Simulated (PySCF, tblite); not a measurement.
# C₂H₈OSi: bond homolysis

Aim: compute the bond homolysis of C₂H₈OSi (`C[SiH](C)O`).

Programs: tblite 0.8.0 and PySCF 2.14.0, with routines of our own; each step states its level. All values are computed. Atoms count from 0.

## Step 1: The starting structure

12 atoms, charge 0, multiplicity 1; geometry from: start built from the parent or by distance geometry.

## Step 2: Geometry optimisation with GFN2-xTB

The job: settings as JSON, then the geometry in Å.

```
{"job": {"kind": "relax", "xc": "GFN2-xTB", "basis": "xTB"}, "charge": 0, "multiplicity": 1}
C     -1.333400     0.739500     0.081000
Si    -0.065700    -0.421800    -0.624800
C      1.568100     0.197000     0.140700
O     -0.425000    -2.005100    -0.107200
H     -1.235500     1.672500    -0.468500
H     -1.036400     0.920800     1.134500
H     -2.342300     0.291200     0.032500
H     -0.007500    -0.391800    -2.061800
H      2.427900    -0.003200    -0.503700
H      1.602600    -0.230100     1.152800
H      1.433900     1.303600     0.272600
H     -0.584200    -2.073900     0.899800
```

Started as:

```
> OMP_NUM_THREADS=1 python redox_run.py task.json out
```

The driver reads the jobs from task.json and runs them one after another.

Standard output:

```text
step      E/eV     max force
  0    -385.70239    2.435
  1    -385.90259    0.812
  2    -385.96413    0.542
  3    -385.99429    0.614
  4    -386.02534    0.339
  5    -386.03906    0.384
  6    -386.06195    0.369
  7    -386.07850    0.377
  8    -386.09078    0.288
  9    -386.09904    0.294
 10    -386.10647    0.294
 11    -386.11326    0.260
 12    -386.11791    0.157
 13    -386.12053    0.159
 14    -386.12293    0.155
 15    -386.12604    0.235
 16    -386.12932    0.225
 17    -386.13155    0.120
 18    -386.13260    0.077
 19    -386.13328    0.076
 20    -386.13426    0.121
 21    -386.13574    0.152
 22    -386.13749    0.131
 23    -386.13891    0.081
 24    -386.13987    0.083
 25    -386.14072    0.109
 26    -386.14164    0.111
 27    -386.14232    0.072
 28    -386.14260    0.035
 29    -386.14271    0.032
 30    -386.14282    0.040
 31    -386.14306    0.057
 32    -386.14348    0.071
 33    -386.14412    0.066
 34    -386.14482    0.067
 35    -386.14543    0.064
 36    -386.14598    0.088
 37    -386.14651    0.086
 38    -386.14695    0.053
 39    -386.14722    0.042
 40    -386.14744    0.057
 41    -386.14771    0.080
 42    -386.14802    0.079
 43    -386.14828    0.050
 44    -386.14845    0.029
 45    -386.14860    0.040
 46    -386.14882    0.063
 47    -386.14914    0.071
 48    -386.14953    0.061
 49    -386.14998    0.069
 50    -386.15060    0.080
 51    -386.15153    0.146
 52    -386.15303    0.228
 53    -386.15423    0.178
 54    -386.15571    0.053
 55    -386.15602    0.052
 56    -386.15623    0.050
 57    -386.15686    0.049
 58    -386.15725    0.043
 59    -386.15758    0.055
 60    -386.15787    0.052
 61    -386.15813    0.046
 62    -386.15874    0.047
 63    -386.15904    0.024
 64    -386.15921    0.021
 65    -386.15924    0.021
 66    -386.15927    0.021
 67    -386.15934    0.025
 68    -386.15947    0.025
 69    -386.15963    0.028
 70    -386.15975    0.032
 71    -386.15984    0.028
 72    -386.15992    0.018
 73    -386.16001    0.016
 74    -386.16009    0.016
 75    -386.16015    0.022
 76    -386.16021    0.024
 77    -386.16032    0.028
 78    -386.16049    0.036
 79    -386.16071    0.056
 80    -386.16088    0.030
 81    -386.16098    0.026
 82    -386.16103    0.019
 83    -386.16106    0.017
 84    -386.16109    0.013
 85    -386.16112    0.015
 86    -386.16113    0.016
 87    -386.16115    0.012
 88    -386.16116    0.010
```

Along the way: (not every step is listed)

| step | energy from step 0 (eV) | largest force (eV/Å) |
| --- | --- | --- |
| 0 | 0.0000 | 2.4353 |
| 1 | -0.2002 | 0.8116 |
| 2 | -0.2617 | 0.5418 |
| 3 | -0.2919 | 0.6136 |
| 4 | -0.3230 | 0.3394 |
| 5 | -0.3367 | 0.3845 |
| 6 | -0.3596 | 0.3687 |
| 7 | -0.3761 | 0.3768 |
| 8 | -0.3884 | 0.2884 |
| 15 | -0.4237 | 0.2346 |
| 22 | -0.4351 | 0.1312 |
| 29 | -0.4403 | 0.0316 |
| 36 | -0.4436 | 0.0877 |
| 43 | -0.4459 | 0.0505 |
| 50 | -0.4482 | 0.0804 |
| 57 | -0.4545 | 0.0487 |
| 64 | -0.4568 | 0.0212 |
| 71 | -0.4574 | 0.0281 |
| 78 | -0.4581 | 0.0357 |
| 83 | -0.4587 | 0.0167 |
| 84 | -0.4587 | 0.0134 |
| 85 | -0.4587 | 0.0152 |
| 86 | -0.4587 | 0.0158 |
| 87 | -0.4588 | 0.0122 |
| 88 | -0.4588 | 0.0097 |

Distances of close pairs at the start and the end, largest changes first:

| bond | before (Å) | after (Å) | change (Å) |
| --- | --- | --- | --- |
| Si1–O3 | 1.704 | 1.634 | -0.070 |
| O3–H11 | 1.022 | 0.953 | -0.068 |
| C0–Si1 | 1.858 | 1.903 | +0.045 |
| C2–H10 | 1.122 | 1.085 | -0.038 |
| C0–H5 | 1.109 | 1.088 | -0.022 |
| Si1–H7 | 1.438 | 1.460 | +0.021 |
| C0–H6 | 1.105 | 1.086 | -0.019 |
| C2–H9 | 1.099 | 1.088 | -0.011 |

The end geometry stands in the next job.

## Step 3: Harmonic vibrations with GFN2-xTB

The job: settings as JSON, then the geometry in Å.

```
{"job": {"kind": "ir", "xc": "GFN2-xTB", "basis": "xTB"}, "charge": 0, "multiplicity": 1}
C     -1.432871     0.760128     0.154593
Si    -0.069154    -0.363975    -0.551038
C      1.609530     0.215605     0.132709
O     -0.347345    -1.934400    -0.197461
H     -1.317518     1.783915    -0.185851
H     -1.425545     0.778719     1.242079
H     -2.416268     0.421795    -0.158641
H     -0.089154    -0.418912    -2.009786
H      2.407999    -0.449762    -0.181976
H      1.618881     0.244050     1.220004
H      1.858553     1.211772    -0.217563
H     -0.394711    -2.250306     0.700877
```

Standard output:

```text
mode    cm-1     km/mol
  1     100.9      0.18
  2     115.6      0.01
  3     184.3      1.57
  4     192.0     36.15
  5     248.5     66.73
  6     248.6     54.82
  7     617.9     82.74
  8     647.4     10.41
  9     675.9     13.55
 10     748.7     21.55
 11     788.6    206.00
 12     793.9      0.00
 13     820.7     22.52
 14     835.6    235.96
 15     844.2    226.61
 16     909.4    325.11
 17    1381.7     17.35
 18    1383.9     11.05
 19    1490.9      0.13
 20    1495.3      0.42
 21    1495.9      0.00
 22    1500.6      0.29
 23    2284.0    300.54
 24    3019.6      3.33
 25    3023.5     71.80
 26    3042.0     28.23
 27    3044.5     35.41
 28    3055.4      3.16
 29    3058.3     52.04
 30    3669.3      8.91
ZPE 249.523  H(298)-E 271.348  G(298)-E 170.100 kJ/mol  S 339.59 J/(mol K)
```

The strongest bands and the atoms that carry them (share of the mass-weighted mode):

| cm⁻¹ | km/mol | atoms |
| --- | --- | --- |
| 248 | 66.7 | O3 32 %, Si1 21 %, H11 21 %, C0 11 % |
| 618 | 82.7 | H7 83 % |
| 789 | 206.0 | H11 57 %, O3 12 % |
| 836 | 236.0 | H8 21 %, Si1 21 %, H6 21 % |
| 844 | 226.6 | H5 19 %, H9 19 %, H11 11 %, Si1 10 % |
| 909 | 325.1 | Si1 42 %, O3 31 % |
| 2284 | 300.5 | H7 97 % |
| 3024 | 71.8 | H5 50 %, H9 43 % |

## Step 4: Geometry optimisation at PBE0-D3(BJ)/def2-SVP

The job, as its differences from that of step 3:

```diff
@@ -1,2 +1,2 @@
-{"job": {"kind": "ir", "xc": "GFN2-xTB", "basis": "xTB"}, "charge": 0, "multiplicity": 1}
+{"job": {"xc": "PBE0", "basis": "def2-SVP", "d3": "d3bj", "grid": 1, "kind": "geom"}, "charge": 0, "multiplicity": 1}
 C     -1.432871     0.760128     0.154593
```

Standard output:

```text
step   0  E = -445.29458348  max force = 0.024789
step   1  E = -445.29792331  max force = 0.003297
step   2  E = -445.29819588  max force = 0.002417
step   3  E = -445.29822851  max force = 0.000683
step   4  E = -445.29823500  max force = 0.000333
optimisation converged
```

It took 16 s on 1 thread of Arm Neoverse V1, shared host.

Along the way:

| step | energy from step 0 (eV) | largest force component (eV/Å) |
| --- | --- | --- |
| 0 | 0.0000 | 1.2747 |
| 1 | -0.0909 | 0.1695 |
| 2 | -0.0983 | 0.1243 |
| 3 | -0.0992 | 0.0351 |
| 4 | -0.0994 | 0.0171 |

Close pairs (by a distance rule), those that changed most:

| bond | before (Å) | after (Å) | change (Å) |
| --- | --- | --- | --- |
| Si1–O3 | 1.634 | 1.675 | +0.041 |
| Si1–H7 | 1.460 | 1.491 | +0.031 |
| Si1–C2 | 1.903 | 1.876 | -0.027 |
| C0–Si1 | 1.903 | 1.876 | -0.027 |
| C2–H10 | 1.085 | 1.102 | +0.017 |
| C0–H4 | 1.085 | 1.102 | +0.017 |
| C2–H8 | 1.086 | 1.101 | +0.015 |
| C0–H6 | 1.086 | 1.101 | +0.015 |

The end geometry stands in the next job.

| at the end point | value |
| --- | --- |
| point group (found at 0.08 Å tolerance) | Cs |
| rotational constants (GHz, main isotopes) | 5.843, 5.487, 3.332 |
| dipole moment (D) | 1.98 |

## Step 5: Single point (C₂H₈OSi): M06-2X/def2-TZVP

Geometry: PBE0-D3(BJ)/def2-SVP.

The job: settings as JSON, then the geometry in Å.

```
{"job": {"kind": "sp", "xc": "M06-2X", "basis": "def2-TZVP", "grid": 3}, "charge": 0, "multiplicity": 1}
C     -1.436788     0.725946     0.131359
Si    -0.064865    -0.375171    -0.520521
C      1.595914     0.227089     0.109574
O     -0.324060    -1.978292    -0.111894
H     -1.300804     1.763204    -0.214723
H     -1.450447     0.743239     1.233318
H     -2.421895     0.378475    -0.215722
H     -0.074517    -0.370695    -2.011688
H      2.409597    -0.426982    -0.239296
H      1.625012     0.249055     1.211144
H      1.803351     1.248365    -0.248197
H     -0.357640    -2.183982     0.826080
```

Standard output:

```text
coarse grid: 41728 points
cycle   1  E = -445.7033036704  dE =  1.717e-01  |g| = 6.659e-01  |ddm| = 2.275e+00
cycle   2  E = -445.6839114106  dE =  1.939e-02  |g| = 7.803e-01  |ddm| = 8.962e-01
cycle   3  E = -445.7890958443  dE = -1.052e-01  |g| = 7.201e-02  |ddm| = 5.352e-01
cycle   4  E = -445.7899772828  dE = -8.814e-04  |g| = 2.862e-02  |ddm| = 5.357e-02
cycle   5  E = -445.7901717626  dE = -1.945e-04  |g| = 3.934e-03  |ddm| = 2.205e-02
cycle   6  E = -445.7901754326  dE = -3.670e-06  |g| = 6.113e-04  |ddm| = 3.400e-03
final grid: 139968 points
cycle   7  E = -445.7904938337  dE = -6.062e-06  |g| = 1.530e-03  |ddm| = 8.645e-03
cycle   8  E = -445.7904940299  dE = -1.962e-07  |g| = 1.119e-03  |ddm| = 1.995e-03
cycle   9  E = -445.7904942607  dE = -2.308e-07  |g| = 2.314e-04  |ddm| = 7.990e-04
cycle  10  E = -445.7904942696  dE = -8.909e-09  |g| = 8.071e-05  |ddm| = 1.783e-04
converged SCF energy = -445.7904942696
```

Run time: 16 s. Hardware: 1 thread of Arm Neoverse V1, shared host; peak memory 0.82 GiB.

## Step 6: Optimising the geometry with GFN2-xTB

This step treats C₂H₇Si radical, labelled `C[SiH]C` (the label fixes atoms and charge, not where charge and spin sit).

The job: settings as JSON, then the geometry in Å.

```
{"job": {"kind": "relax", "xc": "GFN2-xTB", "basis": "xTB"}, "charge": 0, "multiplicity": 2}
C     -1.420500     0.719800     0.126100
Si    -0.075600    -0.366500    -0.543500
C      1.613400     0.219500     0.112800
H     -1.303300     1.777800    -0.235300
H     -1.453700     0.739400     1.244700
H     -2.432900     0.376800    -0.224500
H     -0.074100    -0.364900    -2.022700
H      2.421000    -0.418000    -0.234300
H      1.634000     0.242200     1.209900
H      1.794000     1.245700    -0.242900
```

Standard output:

```text
step      E/eV     max force
  0    -258.46121    1.952
  1    -258.53330    0.448
  2    -258.54116    0.178
  3    -258.54324    0.182
  4    -258.54492    0.102
  5    -258.54550    0.074
  6    -258.54619    0.115
  7    -258.54680    0.120
  8    -258.54732    0.073
  9    -258.54768    0.087
 10    -258.54799    0.076
 11    -258.54827    0.055
 12    -258.54849    0.039
 13    -258.54863    0.037
 14    -258.54874    0.032
 15    -258.54887    0.035
 16    -258.54902    0.041
 17    -258.54915    0.038
 18    -258.54921    0.024
 19    -258.54923    0.013
 20    -258.54925    0.012
 21    -258.54927    0.014
 22    -258.54929    0.017
 23    -258.54930    0.015
 24    -258.54932    0.017
 25    -258.54936    0.024
 26    -258.54941    0.035
 27    -258.54947    0.036
 28    -258.54951    0.023
 29    -258.54953    0.013
 30    -258.54954    0.012
 31    -258.54955    0.013
 32    -258.54957    0.012
 33    -258.54957    0.006
```

Along the way: (not every step is listed)

| step | energy from step 0 (eV) | largest force (eV/Å) |
| --- | --- | --- |
| 0 | 0.0000 | 1.9523 |
| 1 | -0.0721 | 0.4480 |
| 2 | -0.0799 | 0.1776 |
| 3 | -0.0820 | 0.1817 |
| 4 | -0.0837 | 0.1016 |
| 5 | -0.0843 | 0.0741 |
| 6 | -0.0850 | 0.1150 |
| 7 | -0.0856 | 0.1204 |
| 8 | -0.0861 | 0.0729 |
| 10 | -0.0868 | 0.0764 |
| 12 | -0.0873 | 0.0393 |
| 14 | -0.0875 | 0.0322 |
| 16 | -0.0878 | 0.0406 |
| 18 | -0.0880 | 0.0241 |
| 20 | -0.0880 | 0.0121 |
| 22 | -0.0881 | 0.0169 |
| 24 | -0.0881 | 0.0166 |
| 26 | -0.0882 | 0.0347 |
| 28 | -0.0883 | 0.0228 |
| 29 | -0.0883 | 0.0133 |
| 30 | -0.0883 | 0.0121 |
| 31 | -0.0883 | 0.0127 |
| 32 | -0.0884 | 0.0122 |
| 33 | -0.0884 | 0.0061 |

Distances of close pairs at the start and the end, largest changes first:

| bond | before (Å) | after (Å) | change (Å) |
| --- | --- | --- | --- |
| C0–Si1 | 1.854 | 1.899 | +0.045 |
| C0–H5 | 1.125 | 1.086 | -0.039 |
| C0–H3 | 1.124 | 1.089 | -0.035 |
| C0–H4 | 1.119 | 1.086 | -0.033 |
| Si1–H6 | 1.479 | 1.467 | -0.012 |
| C2–H9 | 1.101 | 1.089 | -0.012 |
| C2–H8 | 1.098 | 1.087 | -0.011 |
| Si1–C2 | 1.904 | 1.900 | -0.005 |

The end geometry stands in the next job.

## Step 7: Infrared spectrum with GFN2-xTB

The job: settings as JSON, then the geometry in Å.

```
{"job": {"kind": "ir", "xc": "GFN2-xTB", "basis": "xTB"}, "charge": 0, "multiplicity": 2}
C     -1.465169     0.739133     0.126010
Si    -0.058606    -0.346375    -0.545657
C      1.629774     0.227437     0.109350
H     -1.348363     1.771052    -0.203033
H     -1.487287     0.742085     1.212214
H     -2.432424     0.390756    -0.223127
H     -0.076260    -0.404591    -2.011325
H      2.430449    -0.414140    -0.246105
H      1.662002     0.224961     1.195389
H      1.848207     1.241515    -0.223525
```

Standard output:

```text
mode    cm-1     km/mol
  1     110.8      0.00
  2     123.7      0.06
  3     178.9      2.45
  4     461.5     25.48
  5     595.8     63.31
  6     692.9     19.47
  7     765.2     25.78
  8     797.0      2.34
  9     837.3    159.71
 10     844.4     95.77
 11     854.2    101.22
 12    1366.5      3.74
 13    1371.4      0.42
 14    1486.1      0.13
 15    1489.7      0.11
 16    1490.7      0.84
 17    1496.0      0.39
 18    2213.9    377.14
 19    2984.8      0.48
 20    2988.7     65.17
 21    3033.4      5.37
 22    3037.5     46.55
 23    3043.6     23.91
 24    3045.5     29.27
ZPE 211.199  H(298)-E 228.822  G(298)-E 136.042 kJ/mol  S 311.19 J/(mol K)
```

The strongest bands and the atoms that carry them (share of the mass-weighted mode):

| cm⁻¹ | km/mol | atoms |
| --- | --- | --- |
| 596 | 63.3 | H6 84 % |
| 837 | 159.7 | Si1 17 %, H7 17 %, H5 17 % |
| 844 | 95.8 | H4 17 %, H8 17 %, H5 17 %, H7 16 % |
| 854 | 101.2 | H9 23 %, H3 22 % |
| 2214 | 377.1 | H6 97 % |
| 2989 | 65.2 | H3 52 %, H9 41 % |
| 3038 | 46.5 | H4 56 %, H8 37 % |
| 3046 | 29.3 | H5 70 %, H7 21 % |

## Step 8: Relaxing the molecule at PBE0-D3(BJ)/def2-SVP

This step treats C₂H₇Si radical, labelled `C[SiH]C` (the label fixes atoms and charge, not where charge and spin sit).

The job, as its differences from that of step 7:

```diff
@@ -1,2 +1,2 @@
-{"job": {"kind": "ir", "xc": "GFN2-xTB", "basis": "xTB"}, "charge": 0, "multiplicity": 2}
+{"job": {"xc": "PBE0", "basis": "def2-SVP", "d3": "d3bj", "grid": 1, "kind": "geom"}, "charge": 0, "multiplicity": 2}
 C     -1.465169     0.739133     0.126010
```

Standard output:

```text
step   0  E = -369.51094108  max force = 0.018622
step   1  E = -369.51235503  max force = 0.003085
step   2  E = -369.51240744  max force = 0.000880
step   3  E = -369.51242134  max force = 0.000099
optimisation converged
```

Wall time 11 s (1 thread of Arm Neoverse V1, shared host).

Along the way:

| step | energy from step 0 (eV) | largest force component (eV/Å) |
| --- | --- | --- |
| 0 | 0.0000 | 0.9576 |
| 1 | -0.0385 | 0.1586 |
| 2 | -0.0399 | 0.0453 |
| 3 | -0.0403 | 0.0051 |

Distances of close pairs at the start and the end, largest changes first:

| bond | before (Å) | after (Å) | change (Å) |
| --- | --- | --- | --- |
| Si1–H6 | 1.467 | 1.502 | +0.035 |
| C0–H5 | 1.086 | 1.100 | +0.015 |
| C0–H4 | 1.086 | 1.101 | +0.014 |
| C2–H7 | 1.086 | 1.100 | +0.014 |
| C2–H8 | 1.087 | 1.101 | +0.014 |
| C0–H3 | 1.089 | 1.104 | +0.014 |
| C2–H9 | 1.089 | 1.104 | +0.014 |
| Si1–C2 | 1.900 | 1.886 | -0.014 |

The next job starts from the end point, and lists it.

| at the end point | value |
| --- | --- |
| point group (found at 0.08 Å tolerance) | Cs |
| rotational constants (GHz, main isotopes) | 18.816, 5.918, 4.886 |
| dipole moment (D) | 0.85 |
| ⟨S²⟩ | 0.752 |

## Step 9: Single point (C₂H₇Si radical): M06-2X/def2-TZVP

Geometry: PBE0-D3(BJ)/def2-SVP.

The job: settings as JSON, then the geometry in Å.

```
{"job": {"kind": "sp", "xc": "M06-2X", "basis": "def2-TZVP", "grid": 3}, "charge": 0, "multiplicity": 2}
C     -1.450932     0.761388     0.135176
Si    -0.074270    -0.357538    -0.504810
C      1.621177     0.206887     0.097552
H     -1.303910     1.798455    -0.212293
H     -1.470531     0.772009     1.235876
H     -2.435204     0.420674    -0.219734
H     -0.102381    -0.413544    -2.005564
H      2.418585    -0.450678    -0.279901
H      1.668859     0.203812     1.197475
H      1.833797     1.233070    -0.248407
```

Standard output:

```text
coarse grid: 34080 points
cycle   1  E = -369.8208390081  dE = -1.572e-02  |g| = 2.212e-01  |ddm| = 1.519e+00
cycle   2  E = -369.8326022175  dE = -1.176e-02  |g| = 1.767e-01  |ddm| = 2.808e-01
cycle   3  E = -369.8483159162  dE = -1.571e-02  |g| = 2.366e-02  |ddm| = 1.239e-01
cycle   4  E = -369.8488071899  dE = -4.913e-04  |g| = 5.220e-03  |ddm| = 4.314e-02
cycle   5  E = -369.8488408597  dE = -3.367e-05  |g| = 1.885e-03  |ddm| = 1.127e-02
cycle   6  E = -369.8488460995  dE = -5.240e-06  |g| = 4.787e-04  |ddm| = 5.239e-03
final grid: 116072 points
cycle   7  E = -369.8490350905  dE = -4.756e-06  |g| = 1.104e-03  |ddm| = 6.066e-03
cycle   8  E = -369.8490353120  dE = -2.215e-07  |g| = 8.478e-04  |ddm| = 1.531e-03
cycle   9  E = -369.8490356499  dE = -3.379e-07  |g| = 1.322e-04  |ddm| = 6.050e-04
cycle  10  E = -369.8490356629  dE = -1.301e-08  |g| = 4.455e-05  |ddm| = 1.883e-04
cycle  11  E = -369.8490356659  dE = -2.928e-09  |g| = 1.236e-05  |ddm| = 1.237e-04
converged SCF energy = -369.8490356659
```

It took 18 s on 1 thread of Arm Neoverse V1, shared host; peak memory 0.72 GiB.

## Step 10: Geometry optimisation with GFN2-xTB

This step treats C₂H₇OSi radical, labelled `C[Si](C)O` (the label fixes atoms and charge, not where charge and spin sit).

The job: settings as JSON, then the geometry in Å.

```
{"job": {"kind": "relax", "xc": "GFN2-xTB", "basis": "xTB"}, "charge": 0, "multiplicity": 2}
C     -1.420500     0.719800     0.126100
Si    -0.075600    -0.366500    -0.543500
C      1.613400     0.219500     0.112800
O     -0.326600    -1.963700    -0.132500
H     -1.304000     1.759400    -0.203400
H     -1.461400     0.741500     1.224500
H     -2.421500     0.384300    -0.226700
H      2.421000    -0.418000    -0.234300
H      1.634000     0.242200     1.209900
H      1.794000     1.245700    -0.242900
H     -0.364600    -2.187900     0.819200
```

Standard output:

```text
step      E/eV     max force
  0    -370.39970    1.723
  1    -370.46749    0.348
  2    -370.47151    0.129
  3    -370.47305    0.134
  4    -370.47560    0.161
  5    -370.47726    0.124
  6    -370.47875    0.094
  7    -370.47953    0.064
  8    -370.47984    0.045
  9    -370.47993    0.036
 10    -370.47998    0.028
 11    -370.48002    0.024
 12    -370.48006    0.021
 13    -370.48009    0.022
 14    -370.48014    0.026
 15    -370.48019    0.030
 16    -370.48026    0.028
 17    -370.48031    0.021
 18    -370.48035    0.015
 19    -370.48037    0.014
 20    -370.48038    0.013
 21    -370.48040    0.013
 22    -370.48042    0.013
 23    -370.48043    0.009
```

The steps of the relaxation:

| step | energy from step 0 (eV) | largest force (eV/Å) |
| --- | --- | --- |
| 0 | 0.0000 | 1.7226 |
| 1 | -0.0678 | 0.3480 |
| 2 | -0.0718 | 0.1293 |
| 3 | -0.0734 | 0.1341 |
| 4 | -0.0759 | 0.1608 |
| 5 | -0.0776 | 0.1237 |
| 6 | -0.0790 | 0.0936 |
| 7 | -0.0798 | 0.0640 |
| 8 | -0.0801 | 0.0446 |
| 9 | -0.0802 | 0.0361 |
| 10 | -0.0803 | 0.0285 |
| 11 | -0.0803 | 0.0244 |
| 12 | -0.0804 | 0.0213 |
| 13 | -0.0804 | 0.0223 |
| 14 | -0.0804 | 0.0259 |
| 15 | -0.0805 | 0.0295 |
| 16 | -0.0806 | 0.0281 |
| 17 | -0.0806 | 0.0206 |
| 18 | -0.0806 | 0.0150 |
| 19 | -0.0807 | 0.0141 |
| 20 | -0.0807 | 0.0130 |
| 21 | -0.0807 | 0.0130 |
| 22 | -0.0807 | 0.0133 |
| 23 | -0.0807 | 0.0094 |

Distances of close pairs at the start and the end, largest changes first:

| bond | before (Å) | after (Å) | change (Å) |
| --- | --- | --- | --- |
| C0–Si1 | 1.854 | 1.907 | +0.053 |
| Si1–O3 | 1.668 | 1.634 | -0.035 |
| C0–H6 | 1.113 | 1.086 | -0.027 |
| O3–H10 | 0.978 | 0.959 | -0.019 |
| C2–H9 | 1.101 | 1.085 | -0.016 |
| C0–H4 | 1.097 | 1.085 | -0.012 |
| C0–H5 | 1.099 | 1.090 | -0.009 |
| C2–H8 | 1.098 | 1.090 | -0.007 |

The final coordinates are the input of the step that follows.

## Step 11: Vibrational analysis with GFN2-xTB

The job: settings as JSON, then the geometry in Å.

```
{"job": {"kind": "ir", "xc": "GFN2-xTB", "basis": "xTB"}, "charge": 0, "multiplicity": 2}
C     -1.459816     0.738010     0.121540
Si    -0.064303    -0.386767    -0.530813
C      1.624807     0.229274     0.104671
O     -0.317438    -1.943738    -0.106248
H     -1.328014     1.763711    -0.206227
H     -1.473193     0.739994     1.211825
H     -2.435263     0.402886    -0.217493
H      2.434715    -0.408974    -0.234460
H      1.644756     0.237803     1.194664
H      1.832780     1.238194    -0.234707
H     -0.370808    -2.234107     0.806442
```

Standard output:

```text
mode    cm-1     km/mol
  1     108.1      0.89
  2     120.1      0.09
  3     174.7      3.94
  4     176.5     55.52
  5     234.3     70.85
  6     238.9     10.97
  7     655.5      4.61
  8     740.9     44.96
  9     748.6    146.31
 10     788.3      1.53
 11     816.5      2.85
 12     821.7    108.49
 13     852.1    146.87
 14     898.9    230.75
 15    1363.2      2.94
 16    1372.0      3.13
 17    1484.8      0.01
 18    1488.6      0.34
 19    1492.7      1.19
 20    1497.9      0.83
 21    2973.9      2.69
 22    2979.4     81.57
 23    3046.4     23.08
 24    3048.7     29.69
 25    3056.4      4.76
 26    3060.5     46.09
 27    3513.9     17.77
ZPE 225.818  H(298)-E 247.115  G(298)-E 144.774 kJ/mol  S 343.25 J/(mol K)
```

Which atoms move in the most intense modes:

| cm⁻¹ | km/mol | atoms |
| --- | --- | --- |
| 176 | 55.5 | H10 79 % |
| 234 | 70.8 | O3 50 %, Si1 12 %, H10 12 % |
| 749 | 146.3 | H10 76 %, O3 12 % |
| 822 | 108.5 | H6 21 %, H7 18 %, Si1 14 %, H4 12 % |
| 852 | 146.9 | H8 20 %, H5 20 %, H6 12 %, H7 12 % |
| 899 | 230.8 | Si1 37 %, O3 28 % |
| 2979 | 81.6 | H8 60 %, H5 34 % |
| 3060 | 46.1 | H9 72 %, H4 21 % |

[end of part 1 of 3]
